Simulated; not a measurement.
# NdC2: what a guessed cell relaxes into

Where does this trial cell of NdC2 go when cell and atoms are let free?

Method: DFT PBE, scalar-relativistic, plane waves, PAW; 4f electrons in the core of a trivalent norm-conserving potential.

### Step 1. The structure to begin with

The structure is hexagonal, space group P6/mmm (No. 191). Conventional cell: a = 3.522 Å, b = 3.522 Å, c = 5.092 Å, α = 90.00°, β = 90.00°, γ = 120.00°. Around Nd (site symmetry 6/mmm) lie 2 C at 1.76 Å. Around C (site symmetry 6mm) lie 1 C at 1.56 Å and 1 Nd at 1.76 Å.

Structure file:

```
Nd C
1.0
     3.52169    0.00000    0.00000
    -1.76084    3.04987    0.00000
     0.00000    0.00000    5.09196
Nd C
1 2
Cartesian
  0.0000 0.0000 0.0000
  0.0000 0.0000 3.3279
  0.0000 0.0000 1.7640
```

The cell is invented: random cell by space group and Wyckoff sites (P6/mmm, No. 191). The dimensions are guesses.

### Step 2. Probe: one point on a coarse mesh

The input, input.yaml:

```yaml
crystal:
  lattice:
    - [3.52168845, 0.0, 0.0]
    - [-1.76084422, 3.04987166, 0.0]
    - [0.0, 0.0, 5.09195592]
  atoms:
    - { symbol: Nd, position: [0.0, 0.0, 0.0] }
    - { symbol: C, position: [0.0, 0.0, 0.65356766] }
    - { symbol: C, position: [0.0, 0.0, 0.34643234] }
basis:
  ecutwfc: 660
kpoints:
  mp_grid: { grid: [6, 6, 4] }
hamiltonian:
  xc: pbe
  pseudopotentials:
    kind: paw
    paw: { Nd: "pseudopotentials/pbe/nc/lanthanide_3plus/Nd.nc.paw" }
scf:
  occupations: { method: gaussian, width: 0.1 }
  lower_state_search: "off"
output:
  forces: true
  stress: true
  eigenvalues: true
```

On the command line:

```
dft run input.yaml --threads 1 --pin off --max-ram 2560MiB --backend cpu --events-out ev --progress --plain --runs-dir out
```

Output, cut to the lines that bear on the results:

```text
Warning: RAYON_NUM_THREADS=1 ignored (pool sized by the plan → 1); use --threads N
Nd: read from a norm-conserving record beside PAW files; such a site has no one-centre terms, and under a hybrid no exact exchange with its core (scaled_semilocal), whatever hamiltonian.pseudopotentials.frozen_core_exchange says
[...]
Pseudopotentials: kind: paw
Pseudopotential: Nd, nc, valence charge 11, recommended cutoff 653.07327 eV (normal), <dir>
Pseudopotential: C, paw, valence charge 4, recommended cutoff 420 eV (normal), C.paw
Functional definition: PBE
[...]
Crystal: 3 atoms, lattice volume = 54.691 Å³
Basis set: ecut = 660 eV, 2115 PW (Γ), exchange–correlation on 60×60×90 points (8 copies of the dense FFT grid, shifted against one another)
Bands: 14, of which v1, the nominal top of the filled ones, is band 10 counted from 1 (9 counted from 0)
Symmetry: 24 space group operations
Space group: P6/mmm (ITA 191), of the structure as read, at distance tolerance 3.8e-5 Å
k-points: 21 of 144
[...]
SCF iter   1: F=—  HF=-1531.397897 eV  |F-HF|=—  |Δ(HF+E_count)|=         —  Δρ=6.52e-2  dr2=3.65e0  ethr=3.10e-3  ⟨swp⟩=6.0  Hψ=1573  notcnv=0
[...]
SCF iter   8: F=-1530.025043 eV  HF=-1530.025043 eV  |F-HF|=1.58e-8  |Δ(HF+E_count)|=   1.01e-7  Δρ=5.21e-6  dr2=2.50e-8  ethr=5.26e-10  ⟨swp⟩=9.0  Hψ=1657  notcnv=0
[...]
SCF converged after 8 iterations
Free energy (F): -1530.025043 eV
[...]
E sigma→0 (E₀):  -1530.021500 eV
Entropy (-TS):   -0.007087 eV (-2.362 meV/atom)
Fermi energy:    7.647308 eV
[...]
--- Forces (eV/Å), atoms counted from 1 ---
  atom   1  Nd    -0.00000000     0.00000000     0.00000000
  atom   2  C     -0.00000000    -0.00000000   -13.64515157
  atom   3  C      0.00000000     0.00000000    13.64515157
[...]
--- Stress (GPa, compression-positive) ---
        6.433491       0.000000      -0.000000
        0.000000       6.433491       0.000000
       -0.000000       0.000000      74.572448
  P = ⅓ Tr σ = 29.1465 GPa (291.465 kbar)
--- Band table (eV; the first three rows and the last of 21) ---
  k-point 0: bands = ["-29.9436", "-13.9848", "-10.2123", "-10.2123", "-4.7300", "2.6738", "6.3125", "6.6651", "7.1971", "7.1971", "7.2764", "7.2764", "10.1363", "10.1363"]
[...]
```

It took 3.2 s on 1 thread of Arm Neoverse V2, shared host; peak memory 0.29 GiB.

From the probe: pressure 29.1 GPa, largest force 13.65 eV/Å, gap on this mesh none (metal). A cheap, loose relaxation comes first.

### Step 3. A loose first relaxation

Edit input.yaml of step 2 so:

```diff
@@ -25 +25,6 @@
   eigenvalues: true
+relax:
+  adjacent_minimum: "off"
+  f_tol: 0.04
+  max_steps: 70
+  cell: { stress_tol: 0.4 }
```

On the command line:

```
dft run input.yaml --threads 1 --pin off --max-ram 2560MiB --backend cpu --events-out ev --progress --plain --runs-dir out
```

Output:

```text
Warning: RAYON_NUM_THREADS=1 ignored (pool sized by the plan → 1); use --threads N
Nd: read from a norm-conserving record beside PAW files; such a site has no one-centre terms, and under a hybrid no exact exchange with its core (scaled_semilocal), whatever hamiltonian.pseudopotentials.frozen_core_exchange says
Engine: dft, aarch64-unknown-linux-gnu
[... 4 set-up lines as earlier in the session ...]
  parameter kappa = 0.804
  parameter beta = 0.06672455060314922
  exchange = pbe_x(kappa = kappa, mu = beta*pi^2/3)
  correlation = pbe_c(beta = beta)
Crystal: 3 atoms, lattice volume = 54.691 Å³
Basis set: ecut = 660 eV, 2115 PW (Γ), exchange–correlation on 60×60×90 points (8 copies of the dense FFT grid, shifted against one another)
Bands: 14, of which v1, the nominal top of the filled ones, is band 10 counted from 1 (9 counted from 0)
[... 2 set-up lines as earlier in the session ...]
k-points: 21 of 144
Non-local potential: Nd, projectors of the file, l = 0: 2, l = 1: 2, l = 2: 2, l = 3: 1
Non-local potential: C, projectors of the file, l = 0: 2, l = 1: 2, l = 2: 1
PAW form: soft (Blöchl's): semilocal exchange-correlation on the pseudo side does not see the compensation charge
PAW one-centre angular grid: C, 110 points (default); XC on 64 Gauss nodes
Initial density: superposition of atomic densities (chi_scale 0.1, normalization cell, long waves kept (reshape's long-wave potential 0.02 eV rms))
Initial wavefunctions: pseudopotential atomic-orbital guess
Functional: x = pbe(κ = 0.804, μ = 0.2195149727645171), c = pbe(β = 0.06672455060314922)
SCF iter   1: F=—  HF=-1531.397897 eV  |F-HF|=—  |Δ(HF+E_count)|=         —  Δρ=6.52e-2  dr2=3.65e0  ethr=3.10e-3  ⟨swp⟩=6.0  Hψ=1573  notcnv=0
preconditioner: auto → none  [insulator: Δε(μ)=0.148 eV  Ē_g=7.400 eV  σ=0.100 eV  W_gap=0.52  n_scr=8 (ndim 8)  ℏωp=16.7 eV  f_vac=0.000  D(μ)=1.36/eV (n_scr^D=8)  ε∞_Penn≈6.1]
SCF iter   2: F=—  HF=-1530.374808 eV  |F-HF|=—  |Δ(HF+E_count)|=    1.02e0  Δρ=3.79e-2  dr2=1.70e0  ethr=3.10e-3  ⟨swp⟩=3.0  Hψ=803  notcnv=0  defer=11
SCF iter   3: F=—  HF=-1530.060570 eV  |F-HF|=—  |Δ(HF+E_count)|=   3.14e-1  Δρ=1.27e-2  dr2=1.31e-1  ethr=3.10e-3  ⟨swp⟩=2.5  Hψ=613  notcnv=0  defer=11
SCF iter   4: F=—  HF=-1530.027858 eV  |F-HF|=—  |Δ(HF+E_count)|=   3.27e-2  Δρ=4.94e-3  dr2=1.57e-2  ethr=6.91e-4  ⟨swp⟩=2.0  Hψ=469  notcnv=0  defer=12
SCF iter   5: F=—  HF=-1530.024963 eV  |F-HF|=—  |Δ(HF+E_count)|=   2.89e-3  Δρ=7.64e-4  dr2=3.67e-4  ethr=8.28e-5  ⟨swp⟩=2.1  Hψ=420  notcnv=0  defer=12
SCF iter   6: F=—  HF=-1530.025059 eV  |F-HF|=—  |Δ(HF+E_count)|=   9.56e-5  Δρ=2.42e-4  dr2=4.34e-5  ethr=1.93e-6  ⟨swp⟩=2.1  Hψ=545  notcnv=0  defer=11
SCF iter   7: F=—  HF=-1530.025043 eV  |F-HF|=—  |Δ(HF+E_count)|=   1.56e-5  Δρ=1.86e-5  dr2=1.65e-7  ethr=2.28e-7  ⟨swp⟩=2.3  Hψ=460  notcnv=0  defer=11
SCF iter   8: F=-1530.025043 eV  HF=-1530.025043 eV  |F-HF|=1.58e-8  |Δ(HF+E_count)|=   1.00e-7  Δρ=5.21e-6  dr2=2.50e-8  ethr=5.26e-10  ⟨swp⟩=9.0  Hψ=1654  notcnv=0
SCF 1 converged in 8 iterations: F = -1530.025043 eV  dr2 = 2.50e-8
relax step   1: F+E_penalty+E_count = -1530.02504348 eV  Δ(F+E_penalty+E_count) = +0.000e0 eV  max|allowed force component| = 1.365e1 eV/Å  Δτ_max = 0.0000 Å  P = +29.146 GPa  Ω = 54.691 Å³  (8 SCF iters, dr2 threshold 1.00e-7 eV, accepted)
Crystal: 3 atoms, lattice volume = 62.853 Å³
Basis set: ecut = 660 eV, 2453 PW (Γ), exchange–correlation on 60×60×90 points (8 copies of the dense FFT grid, shifted against one another)
Initial density: handed on by an earlier stage of this run
Initial wavefunctions: those handed on with the density
iter 1 solved again at ethr=2.56e-3 eV; its pass at ethr=3.10e-3 eV (dr2=4.85e-1 eV) is discarded
SCF iter   1: F=—  HF=-1533.329945 eV  |F-HF|=—  |Δ(HF+E_count)|=         —  Δρ=2.53e-2  dr2=4.88e-1  ethr=2.56e-3  ⟨swp⟩=1.0  Hψ=2390  notcnv=0
preconditioner: auto → LDOS  [insulator: Δε(μ)=0.168 eV  Ē_g=7.161 eV  σ=0.100 eV  W_gap=0.55  n_scr=8 (ndim 8)  ℏωp=15.5 eV  f_vac=0.018  D(μ)=2.59/eV (n_scr^D=22)  ε∞_Penn≈5.7  β→1.0]
SCF iter   2: F=—  HF=-1533.263610 eV  |F-HF|=—  |Δ(HF+E_count)|=   6.63e-2  Δρ=1.77e-2  dr2=4.32e-1  ethr=2.56e-3  ⟨swp⟩=2.2  Hψ=508  notcnv=0
preconditioner: auto → none  [metal: Δε(μ)=0.063 eV  Ē_g=6.829 eV  σ=0.100 eV  W_gap=0.33  n_scr=8 (ndim 8)  ℏωp=15.5 eV  f_vac=0.003  D(μ)=3.55/eV (n_scr^D=34)  β→0.5]
SCF iter   3: F=—  HF=-1533.213638 eV  |F-HF|=—  |Δ(HF+E_count)|=   5.00e-2  Δρ=1.33e-2  dr2=2.13e-1  ethr=2.27e-3  ⟨swp⟩=2.0  Hψ=586  notcnv=0  defer=7
SCF iter   4: F=—  HF=-1533.183975 eV  |F-HF|=—  |Δ(HF+E_count)|=   2.97e-2  Δρ=5.14e-3  dr2=2.22e-2  ethr=1.12e-3  ⟨swp⟩=1.7  Hψ=311  notcnv=0  defer=7
SCF iter   5: F=—  HF=-1533.182043 eV  |F-HF|=—  |Δ(HF+E_count)|=   1.93e-3  Δρ=7.87e-4  dr2=6.65e-4  ethr=1.17e-4  ⟨swp⟩=1.6  Hψ=396  notcnv=0  defer=7
SCF iter   6: F=—  HF=-1533.181970 eV  |F-HF|=—  |Δ(HF+E_count)|=   7.27e-5  Δρ=3.32e-4  dr2=2.08e-4  ethr=3.50e-6  ⟨swp⟩=2.4  Hψ=487  notcnv=0  defer=7
SCF iter   7: F=—  HF=-1533.181949 eV  |F-HF|=—  |Δ(HF+E_count)|=   2.16e-5  Δρ=6.84e-5  dr2=2.60e-6  ethr=1.10e-6  ⟨swp⟩=2.0  Hψ=343  notcnv=0  defer=7
SCF iter   8: F=-1533.181949 eV  HF=-1533.181949 eV  |F-HF|=2.64e-8  |Δ(HF+E_count)|=   4.40e-7  Δρ=1.57e-5  dr2=8.52e-8  ethr=1.58e-9  ⟨swp⟩=6.2  Hψ=1748  notcnv=0
SCF 2 converged in 8 iterations: F = -1533.181949 eV  dr2 = 8.52e-8
relax step   2: F+E_penalty+E_count = -1533.18194922 eV  Δ(F+E_penalty+E_count) = -3.157e0 eV  max|allowed force component| = 1.134e1 eV/Å  Δτ_max = 0.0969 Å  P = +18.304 GPa  Ω = 62.853 Å³  energy of the carried Pulay correction = -4.211e-4 eV  (8 SCF iters, dr2 threshold 3.00e-7 eV, accepted)
Crystal: 3 atoms, lattice volume = 65.023 Å³
Basis set: ecut = 660 eV, 2525 PW (Γ), exchange–correlation on 60×60×90 points (8 copies of the dense FFT grid, shifted against one another)
SCF iter   1: F=—  HF=-1537.006190 eV  |F-HF|=—  |Δ(HF+E_count)|=         —  Δρ=1.10e-1  dr2=9.98e0  ethr=3.10e-3  ⟨swp⟩=7.4  Hψ=1939  notcnv=0
preconditioner: auto → none  [insulator: Δε(μ)=0.140 eV  Ē_g=13.481 eV  σ=0.100 eV  W_gap=0.61  n_scr=8 (ndim 8)  ℏωp=19.0 eV  f_vac=0.000  D(μ)=1.39/eV (n_scr^D=8)  ε∞_Penn≈3.0]
SCF iter   2: F=—  HF=-1536.963661 eV  |F-HF|=—  |Δ(HF+E_count)|=   4.25e-2  Δρ=1.06e-1  dr2=2.14e1  ethr=3.10e-3  ⟨swp⟩=4.3  Hψ=912  notcnv=0  defer=3
SCF iter   3: F=—  HF=-1534.100478 eV  |F-HF|=—  |Δ(HF+E_count)|=    2.86e0  Δρ=2.25e-2  dr2=1.67e-1  ethr=3.10e-3  ⟨swp⟩=3.5  Hψ=767  notcnv=0  defer=4
SCF iter   4: F=—  HF=-1534.101510 eV  |F-HF|=—  |Δ(HF+E_count)|=   1.03e-3  Δρ=1.20e-2  dr2=2.20e-1  ethr=8.80e-4  ⟨swp⟩=2.4  Hψ=653  notcnv=0  defer=2
SCF iter   5: F=—  HF=-1534.069470 eV  |F-HF|=—  |Δ(HF+E_count)|=   3.20e-2  Δρ=3.08e-3  dr2=4.22e-3  ethr=8.80e-4  ⟨swp⟩=2.2  Hψ=459  notcnv=0  defer=2
SCF iter   6: F=—  HF=-1534.069733 eV  |F-HF|=—  |Δ(HF+E_count)|=   2.62e-4  Δρ=2.01e-3  dr2=3.33e-3  ethr=2.22e-5  ⟨swp⟩=1.8  Hψ=474  notcnv=0  defer=2
SCF iter   7: F=—  HF=-1534.069678 eV  |F-HF|=—  |Δ(HF+E_count)|=   5.44e-5  Δρ=9.50e-4  dr2=7.56e-4  ethr=1.75e-5  ⟨swp⟩=2.1  Hψ=478  notcnv=0  defer=2
SCF iter   8: F=—  HF=-1534.069546 eV  |F-HF|=—  |Δ(HF+E_count)|=   1.32e-4  Δρ=8.12e-4  dr2=5.23e-4  ethr=3.98e-6  ⟨swp⟩=1.0  Hψ=290  notcnv=0  defer=2
SCF iter   9: F=—  HF=-1534.069417 eV  |F-HF|=—  |Δ(HF+E_count)|=   1.29e-4  Δρ=1.73e-4  dr2=2.06e-5  ethr=2.75e-6  ⟨swp⟩=2.2  Hψ=465  notcnv=0  defer=2
SCF iter  10: F=—  HF=-1534.069448 eV  |F-HF|=—  |Δ(HF+E_count)|=   3.03e-5  Δρ=3.75e-5  dr2=8.43e-7  ethr=1.09e-7  ⟨swp⟩=2.7  Hψ=483  notcnv=0  defer=2
SCF iter  11: F=—  HF=-1534.069447 eV  |F-HF|=—  |Δ(HF+E_count)|=   1.16e-7  Δρ=2.26e-5  dr2=6.84e-7  ethr=1.58e-9  ⟨swp⟩=7.9  Hψ=1755  notcnv=0
SCF iter  12: F=-1534.069447 eV  HF=-1534.069447 eV  |F-HF|=4.35e-8  |Δ(HF+E_count)|=   7.89e-8  Δρ=6.25e-6  dr2=5.17e-8  ethr=1.58e-9  ⟨swp⟩=3.0  Hψ=1066  notcnv=0
the search or the solves at the SCF's close seem to have found levels that the self-consistency loop had missed (the run counts 2). By its estimate they hold under 1e-12 electrons; where the run keeps them, the occupations were computed again with them
SCF 3 converged in 12 iterations: F = -1534.069447 eV  dr2 = 5.17e-8
relax step   3: F+E_penalty+E_count = -1534.06944732 eV  Δ(F+E_penalty+E_count) = -8.875e-1 eV  max|allowed force component| = 2.610e1 eV/Å  Δτ_max = 0.1949 Å  P = +42.915 GPa  Ω = 65.023 Å³  energy of the carried Pulay correction = -5.235e-4 eV  (12 SCF iters, dr2 threshold 3.00e-7 eV, accepted)
[... from here on, the SCF cycles and remarks between the steps are left out ...]
relax step   4: F+E_penalty+E_count = -1536.44763401 eV  Δ(F+E_penalty+E_count) = -2.378e0 eV  max|allowed force component| = 6.588e0 eV/Å  Δτ_max = 0.1000 Å  P = +11.190 GPa  Ω = 67.156 Å³  energy of the carried Pulay correction = -6.205e-4 eV  (9 SCF iters, dr2 threshold 3.00e-7 eV, accepted)
relax step   5: F+E_penalty+E_count = -1537.21102917 eV  Δ(F+E_penalty+E_count) = -7.634e-1 eV  max|allowed force component| = 2.766e0 eV/Å  Δτ_max = 0.0416 Å  P = +6.278 GPa  Ω = 70.375 Å³  energy of the carried Pulay correction = -7.609e-4 eV  (8 SCF iters, dr2 threshold 3.00e-7 eV, accepted)
relax step   6: F+E_penalty+E_count = -1537.49857704 eV  Δ(F+E_penalty+E_count) = -2.875e-1 eV  max|allowed force component| = 1.512e0 eV/Å  Δτ_max = 0.0305 Å  P = +3.364 GPa  Ω = 78.914 Å³  energy of the carried Pulay correction = -1.101e-3 eV  (11 SCF iters, dr2 threshold 3.00e-7 eV, accepted)
relax step   7: F+E_penalty+E_count = -1537.60770019 eV  Δ(F+E_penalty+E_count) = -1.091e-1 eV  max|allowed force component| = 5.382e-1 eV/Å  Δτ_max = 0.0041 Å  P = +1.222 GPa  Ω = 86.256 Å³  energy of the carried Pulay correction = -1.362e-3 eV  (5 SCF iters, dr2 threshold 3.00e-7 eV, accepted)
relax step   8: F+E_penalty+E_count = -1537.63337017 eV  Δ(F+E_penalty+E_count) = -2.567e-2 eV  max|allowed force component| = 2.461e-2 eV/Å  Δτ_max = 0.0026 Å  P = -0.052 GPa  Ω = 92.247 Å³  energy of the carried Pulay correction = -1.556e-3 eV  (6 SCF iters, dr2 threshold 3.00e-7 eV, accepted)
relax step   9: F+E_penalty+E_count = -1537.69147962 eV  Δ(F+E_penalty+E_count) = -5.811e-2 eV  max|allowed force component| = 2.680e-2 eV/Å  Δτ_max = 0.0000 Å  P = +0.799 GPa  Ω = 92.247 Å³  stress off target by 8.47e-1 GPa  SCF on the basis re-selected at this cell (its energy is not comparable with the rows above)  (6 SCF iters)
relax step  10: F+E_penalty+E_count = -1537.70850039 eV  Δ(F+E_penalty+E_count) = -1.702e-2 eV  max|allowed force component| = 1.850e-3 eV/Å  Δτ_max = 0.0007 Å  P = +0.342 GPa  Ω = 96.654 Å³  energy of the carried Pulay correction = -1.684e-4 eV  (7 SCF iters, dr2 threshold 3.00e-7 eV, accepted)
relax step  11: F+E_penalty+E_count = -1537.71766749 eV  Δ(F+E_penalty+E_count) = -9.167e-3 eV  max|allowed force component| = 1.904e-3 eV/Å  Δτ_max = 0.0002 Å  P = +0.061 GPa  Ω = 101.942 Å³  energy of the carried Pulay correction = -5.019e-4 eV  (7 SCF iters, dr2 threshold 3.00e-7 eV, accepted)
relax step  12: F+E_penalty+E_count = -1537.71900303 eV  Δ(F+E_penalty+E_count) = -1.336e-3 eV  max|allowed force component| = 2.535e-3 eV/Å  Δτ_max = 0.0002 Å  P = +0.006 GPa  Ω = 104.696 Å³  energy of the carried Pulay correction = -6.954e-4 eV  (8 SCF iters, accepted)
Basis set: ecut = 660 eV, 4069 PW (Γ), exchange–correlation on 80×80×108 points (8 copies of the dense FFT grid, shifted against one another)
iter 1 solved again at ethr=9.64e-8 eV; its pass at ethr=3.10e-3 eV (dr2=1.83e-5 eV) is discarded
SCF iter   1: F=—  HF=-1537.719498 eV  |F-HF|=—  |Δ(HF+E_count)|=         —  Δρ=6.17e-5  dr2=3.01e-7  ethr=9.64e-8  ⟨swp⟩=4.2  Hψ=2597  notcnv=0
preconditioner: auto → LDOS  [metal: Δε(μ)=0.081 eV  Ē_g=5.501 eV  σ=0.100 eV  W_gap=0.40  n_scr=22 (ndim 8)  ℏωp=12.0 eV  f_vac=0.063  D(μ)=3.19/eV (n_scr^D=22)  β→1.0]
SCF iter   2: F=—  HF=-1537.719546 eV  |F-HF|=—  |Δ(HF+E_count)|=   4.76e-5  Δρ=3.65e-6  dr2=4.90e-9  ethr=1.58e-9  ⟨swp⟩=2.0  Hψ=498  notcnv=0
SCF iter   3: F=—  HF=-1537.719546 eV  |F-HF|=—  |Δ(HF+E_count)|=   7.18e-9  Δρ=1.75e-6  dr2=7.53e-9  ethr=1.01e-11  ⟨swp⟩=7.9  Hψ=1465  notcnv=0
SCF iter   4: F=-1537.719546 eV  HF=-1537.719546 eV  |F-HF|=5.03e-10  |Δ(HF+E_count)|=  7.07e-11  Δρ=4.86e-7  dr2=6.35e-10  ethr=1.01e-11  ⟨swp⟩=3.2  Hψ=1136  notcnv=0
SCF 13 converged in 4 iterations: F = -1537.719546 eV  dr2 = 6.35e-10
relax step  13: F+E_penalty+E_count = -1537.71954576 eV  Δ(F+E_penalty+E_count) = -5.427e-4 eV  max|allowed force component| = 3.068e-3 eV/Å  Δτ_max = 0.0000 Å  P = +0.007 GPa  Ω = 104.696 Å³  stress off target by 3.76e-2 GPa  SCF on the basis re-selected at this cell (its energy is not comparable with the rows above)  (4 SCF iters)
basis re-selected at this cell: Δ(F+E_penalty+E_count) = -5.427e-4 eV, ΔP = +0.001 GPa vs the last step (what re-selecting the basis moved, of the pressure what is left beyond the Pulay correction that the steps carried, after the strain that the cell walked since its last selection, with what the two solves' SCF thresholds leave and, on support functions, any second-order correction that the steps lacked; it is no measure of the basis error at this ecutwfc). The dense FFT grid was sized anew with the basis: this SCF ran on 40×40×54 points, the steps before it on 36×36×54, so part of this shift can come from that change (see relax.cell in the input reference). This SCF's stress stands 3.76e-2 GPa from its target on what of the cell is left free (relax.cell.stress_tol is 4.00e-1 GPa) and its largest allowed force component is 3.07e-3 eV/Å (relax.f_tol is 4.00e-2 eV/Å): within both
SCF converged after 4 iterations
Free energy (F): -1537.719546 eV
Harris-Foulkes:  -1537.719546 eV  (|F-HF|=5.03e-10)
Internal energy: -1537.703591 eV  (E = F + TS)
E sigma→0 (E₀):  -1537.711568 eV
Entropy (-TS):   -0.015955 eV (-5.318 meV/atom)
Fermi energy:    1.867813 eV
--- Per-component energies (eV) ---
  E_band       = -196.090913
  E_kinetic    = 406.387520
  E_local      = -1111.606476  (includes V_loc(G=0)·N_el)
  E_nonlocal   = 109.264762
  E_hartree    = 351.382057
  E_xc         = -344.824755
  E_vxc        = -290.665324  (∫ρ·V_xc dr)
  E_paw        = -197.654640  (= ΣΔE_a)
  E_vpaw       = -12.235351  (= ΣTr[D̂ρ^β])
  E_aug_tail   = 0.000002  (compensation charges beyond the density's cutoff)
  E_ewald      = -750.652060
  E_smearing   = -0.015955  (= −TS)
  E_closure    = 0.000000  (closes the sum)
  Σ components = -1537.719546   (vs F -1537.719546, Δ=0.00e0)
--- Forces (eV/Å), atoms counted from 1 ---
  atom   1  Nd    -0.00000000     0.00000000     0.00000000
  atom   2  C      0.00000000     0.00000000    -0.00306787
  atom   3  C     -0.00000000    -0.00000000     0.00306787
  max |Σ_I F_I| component: 4.63e-18 eV/Å
--- Stress (GPa, compression-positive) ---
        0.029477       0.000000      -0.000000
       -0.000000       0.029477      -0.000000
       -0.000000      -0.000000      -0.037636
  P = ⅓ Tr σ = 0.0071 GPa (0.071 kbar)
--- Band table (eV; the first three rows and the last of 21) ---
  k-point 0: bands = ["-36.5730", "-17.7621", "-17.7621", "-17.2913", "-9.9253", "-1.0194", "-0.7076", "0.6628", "1.4188", "1.4188", "3.3795", "3.3795", "4.2381", "4.2381"]
  k-point 1: bands = ["-36.5730", "-17.7620", "-17.7620", "-17.2972", "-9.8556", "-2.2305", "0.5085", "0.8377", "1.2283", "1.2283", "3.3844", "3.3844", "4.8846", "4.8846"]
  k-point 2: bands = ["-36.5730", "-17.7619", "-17.7619", "-17.3031", "-9.7830", "-2.7741", "0.6394", "1.0738", "1.0738", "1.4406", "3.3894", "3.3894", "5.8140", "5.8140"]
  k-point 20: bands = ["-36.5663", "-17.8394", "-17.8394", "-17.2868", "-9.7248", "-2.5782", "0.4952", "0.4952", "1.8181", "2.7988", "2.7988", "5.0832", "5.0832", "5.3900"]
--- Relaxed structure (11 steps of the walk, 11 accepted, 2 SCFs on fresh bases) ---
  F+E_penalty+E_count = -1537.71954576 eV   max|allowed force component| = 3.068e-3 eV/Å   (the final SCF, on the basis selected at the relaxed cell)
  cell:  # Å, volume = 104.6963 Å³
    - [4.441895722865547, -3.6410514360777446e-9, -2.4817543142535988e-26]
    - [-2.2209478582795303, 3.846794538783532, 2.621989332390871e-17]
    - [-3.444753473307389e-33, 4.377578987286362e-17, 6.127225749504192]
  atoms:
    - { symbol: Nd, position: [1.6108481768341008e-34, 1.2012901534385646e-34, 4.506901934115037e-19] }
    - { symbol: C, position: [-7.82181010546897e-19, -1.5643620233148334e-18, 0.6029298151104175] }
    - { symbol: C, position: [7.821810105468966e-19, 1.5643620233148334e-18, 0.39707018488958246] }
```

It took 46 s on 1 thread of Arm Neoverse V2, shared host; peak memory 0.35 GiB.

Step by step:

```
step  E - E(step 1) (eV/cell)  largest force component (eV/Å)  pressure (GPa)  volume (Å³)
   1                   0.0000                         13.6452           29.15        54.69
   2                  -3.1569                         11.3351           18.30        62.85
   3                  -4.0444                         26.1045           42.91        65.02
   4                  -6.4226                          6.5882           11.19        67.16
   5                  -7.1860                          2.7659            6.28        70.38
   6                  -7.4735                          1.5120            3.36        78.91
   7                  -7.5827                          0.5382            1.22        86.26
   8                  -7.6083                          0.0246           -0.05        92.25
   9                  -7.6664                          0.0268            0.80        92.25
  10                  -7.6835                          0.0019            0.34        96.65
  11                  -7.6926                          0.0019            0.06       101.94
  12                  -7.6940                          0.0025            0.01       104.70
  13                  -7.6945                          0.0031            0.01       104.70
```

Step 1 is the start. Steps 9, 13 each repeat the geometry before them on a plane-wave basis chosen anew, so the energy can jump there without any move.

|  | before | after | change |
| --- | --- | --- | --- |
| a (Å) | 3.522 | 4.442 | +26.1 % |
| b (Å) | 3.522 | 4.442 | +26.1 % |
| c (Å) | 5.092 | 6.127 | +20.3 % |
| volume (Å³/atom) | 18.23 | 34.90 | +91.4 % |
| shortest distance (Å) | 1.564 | 1.261 | -19.3 % |
| space group (0.01 Å) | P6/mmm | P6/mmm | same |


The run keeps the 24 symmetry operations of the start, so it could not have lowered the symmetry.

(Continued in part 2 of 2.)
